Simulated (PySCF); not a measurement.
# C3H6B− (SMILES [BH3-]C#CC): levels of theory compared

Aim: a comparison of 5 runs (HF/STO-3G, HF/def2-SVP, HF/6-311G**, B3LYP/6-31G*) of C3H6B−. Input form: a Python script.

The calculation is run with PySCF 2.14.0.

## Step 1: The structure to begin with

The species is C3H6B− (10 atoms), meant as a singlet with charge -1. SMILES: `[BH3-]C#CC`. The coordinates come from a GFN2-xTB relaxation.

Bond lengths: B1–C2 1.575 Å, C2–C3 1.206 Å, C3–C4 1.465 Å, B1–H5 1.229 Å, B1–H6 1.230 Å, B1–H7 1.230 Å, C4–H8 1.097 Å, C4–H9 1.097 Å, C4–H10 1.097 Å. Some angles: B1–C2–C3 179.9°, C2–C3–C4 179.8°, C2–B1–H5 109.5°, C2–B1–H6 109.4°, C2–B1–H7 109.4°, C3–C4–H8 111.0°, C3–C4–H9 111.0°, C3–C4–H10 111.0°, H5–B1–H6 109.5°, H5–B1–H7 109.5°.

## Step 2: Energy and forces at HF/STO-3G (run 1)

File mol.xyz:

```xyz
10

B     -1.410310     1.165270    -1.089600
C     -0.368940     0.300490    -0.283580
C      0.429520    -0.359590     0.334010
C      1.402250    -1.158710     1.082640
H     -2.111610     0.427120    -1.778060
H     -2.120180     1.787890    -0.301940
H     -0.810540     1.956540    -1.814820
H      2.209230    -1.510500     0.428490
H      1.855000    -0.570630     1.890080
H      0.925570    -2.037890     1.532790
```

File job.py:

```python
# [BH3-]C#CC
import pyscf.grad
from pyscf import gto, scf

mol = gto.M(
    atom='mol.xyz',
    max_memory=1860,
    charge=-1,
    verbose=4,
    basis='sto-3g',
)

hf = scf.RHF(mol)
hf.conv_tol = 1e-10
hf.kernel()
if not hf.converged:
    hf = hf.newton().run(hf.mo_coeff, hf.mo_occ)

etot = hf.e_tot
print(f'total energy: {etot:.8f} hartree')
grad = hf.Gradients().kernel()
dip = hf.dip_moment()
pop, q = hf.mulliken_pop()
```

On the command line:

```console
OMP_NUM_THREADS=1 python job.py
```

Standard output:

```text
PySCF version 2.14.0

[... 62 lines left out ...]
converged SCF energy = -139.905352933796
total energy: -139.90535293 hartree
[... 12 lines left out ...]
WARN: System has nonzero charge -1; the dipole moment is origin-dependent.
[... 2 lines left out ...]
Dipole moment(X, Y, Z, Debye):  5.12168, -4.22816,  3.95219
[... 37 lines left out ...]
charge of    9H =      0.04006
```

Run time: 1.8 s. Hardware: 1 thread of Intel Xeon at 2.70GHz, shared host; peak memory 0.12 GiB.

## Step 3: Energy and gradient at HF/def2-SVP (run 2)

File calc.py:

```python
import pyscf.grad
from pyscf import gto, scf

mol = gto.M(
    atom='''
B     -1.410310     1.165270    -1.089600
C     -0.368940     0.300490    -0.283580
C      0.429520    -0.359590     0.334010
C      1.402250    -1.158710     1.082640
H     -2.111610     0.427120    -1.778060
H     -2.120180     1.787890    -0.301940
H     -0.810540     1.956540    -1.814820
H      2.209230    -1.510500     0.428490
H      1.855000    -0.570630     1.890080
H      0.925570    -2.037890     1.532790
''',
    spin=0,
    charge=-1,
    max_memory=1860,
    basis='def2-svp',
    verbose=3,
)

hf = scf.RHF(mol)
hf.conv_tol = 1e-10
hf.kernel()
if not hf.converged:
    hf = hf.newton().run(hf.mo_coeff, hf.mo_occ)

energy = hf.e_tot
print(f'total energy: {energy:.8f} hartree')
grad = hf.Gradients().kernel()
dip = hf.dip_moment()
pop, q = hf.mulliken_pop()
```

On the command line:

```console
OMP_NUM_THREADS=1 python calc.py
```

Standard output:

```text
converged SCF energy = -141.619747281761
total energy: -141.61974728 hartree
--------------- RHF gradients ---------------
         x                y                z
0 B     0.0066879787    -0.0056834886     0.0049577627
1 C    -0.0137866406     0.0113990409    -0.0106225696
2 C     0.0036719182    -0.0031288505     0.0030308885
[... 6 lines of this table left out ...]
9 H    -0.0026846524    -0.0005177016    -0.0002757519
----------------------------------------------

WARN: System has nonzero charge -1; the dipole moment is origin-dependent.
Location of origin: [0. 0. 0.]

Dipole moment(X, Y, Z, Debye):  5.32554, -4.39331,  4.10756
[... 97 lines left out ...]
charge of    9H =      0.01115
```

Run time: 6.6 s. Hardware: 1 thread of Intel Xeon at 2.70GHz, shared host; peak memory 0.17 GiB.

Runs 3 to 4 aren't shown in full; the table further down has their settings and results.

## Step 4: Energy and forces at B3LYP/6-31G(d) (Cartesian functions) (run 5)

File input.py:

```python
# [BH3-]C#CC
import pyscf.grad
from pyscf import gto, dft

system = gto.M(
    atom='''
B   -1.410310   1.165270  -1.089600
C   -0.368940   0.300490  -0.283580
C    0.429520  -0.359590   0.334010
C    1.402250  -1.158710   1.082640
H   -2.111610   0.427120  -1.778060
H   -2.120180   1.787890  -0.301940
H   -0.810540   1.956540  -1.814820
H    2.209230  -1.510500   0.428490
H    1.855000  -0.570630   1.890080
H    0.925570  -2.037890   1.532790
''',
    verbose=4,
    cart=True,
    basis='6-31g*',
    charge=-1,
    max_memory=1860,
    spin=0,
)

myscf = dft.RKS(system, xc='b3lyp')
myscf.grids.level = 5
myscf.conv_tol = 1e-10
myscf.kernel()
if not myscf.converged:
    myscf = myscf.newton().run(myscf.mo_coeff, myscf.mo_occ)

e_tot = myscf.e_tot
print('E(%s) = %.9f' % ('B3LYP', e_tot))
grad = myscf.Gradients().kernel()
dip = myscf.dip_moment()
pop, q = myscf.mulliken_pop()
```

On the command line:

```console
OMP_NUM_THREADS=1 python input.py
```

Standard output:

```text
PySCF version 2.14.0

[... 79 lines left out ...]
converged SCF energy = -142.747765729845
[... 14 lines left out ...]
WARN: System has nonzero charge -1; the dipole moment is origin-dependent.
[... 2 lines left out ...]
Dipole moment(X, Y, Z, Debye):  4.99884, -4.12401,  3.85657
[... 83 lines left out ...]
charge of    9H =      0.12104
```

It took 25 s on 1 thread of Intel Xeon at 2.70GHz, shared host; peak memory 0.73 GiB.

## Step 5: Overview of the runs

| run | level | integration grid | Cartesian functions | energy (Eh) | HOMO energy (eV) | LUMO energy (eV) | HOMO–LUMO gap (eV) | wall time |
| --- | --- | --- | --- | --- | --- | --- | --- | --- |
| 1 | HF/STO-3G | – | no | -139.905353 | -1.50 | 17.13 | 18.64 | 1.8 s |
| 2 | HF/def2-SVP | – | no | -141.619747 | -4.15 | 8.43 | 12.58 | 6.6 s |
| 3 | HF/6-311G** | – | no | -141.757450 | -4.17 | 7.70 | 11.87 | 17 s |
| 4 | B3LYP/6-31G* (spherical functions) | 5 | no | -142.744695 | -0.72 | 6.74 | 7.46 | 23 s |
| 5 | B3LYP/6-31G* (Cartesian functions) | 5 | yes | -142.747766 | -0.72 | 6.73 | 7.45 | 25 s |

## Step 6: What came out

| quantity | value |
| --- | --- |
| run 5: total energy | -142.74777 Eh |
| run 5: HOMO energy | -0.72 eV |
| run 5: LUMO energy | 6.73 eV |
| run 5: HOMO–LUMO gap (to an unbound level, set by the basis) | 7.45 eV |
| run 5: largest force on an atom | 1.739 eV/Å |

In words: The HOMO–LUMO gap runs from 7.45 eV (B3LYP/6-31G*) to 18.64 eV (HF/STO-3G). The two ends differ in method and basis. The empty levels of an anion lie above zero and hang on the basis. In run 1 the basis is minimal, so the values are rough. All runs together took 73 s, the longest 25 s.
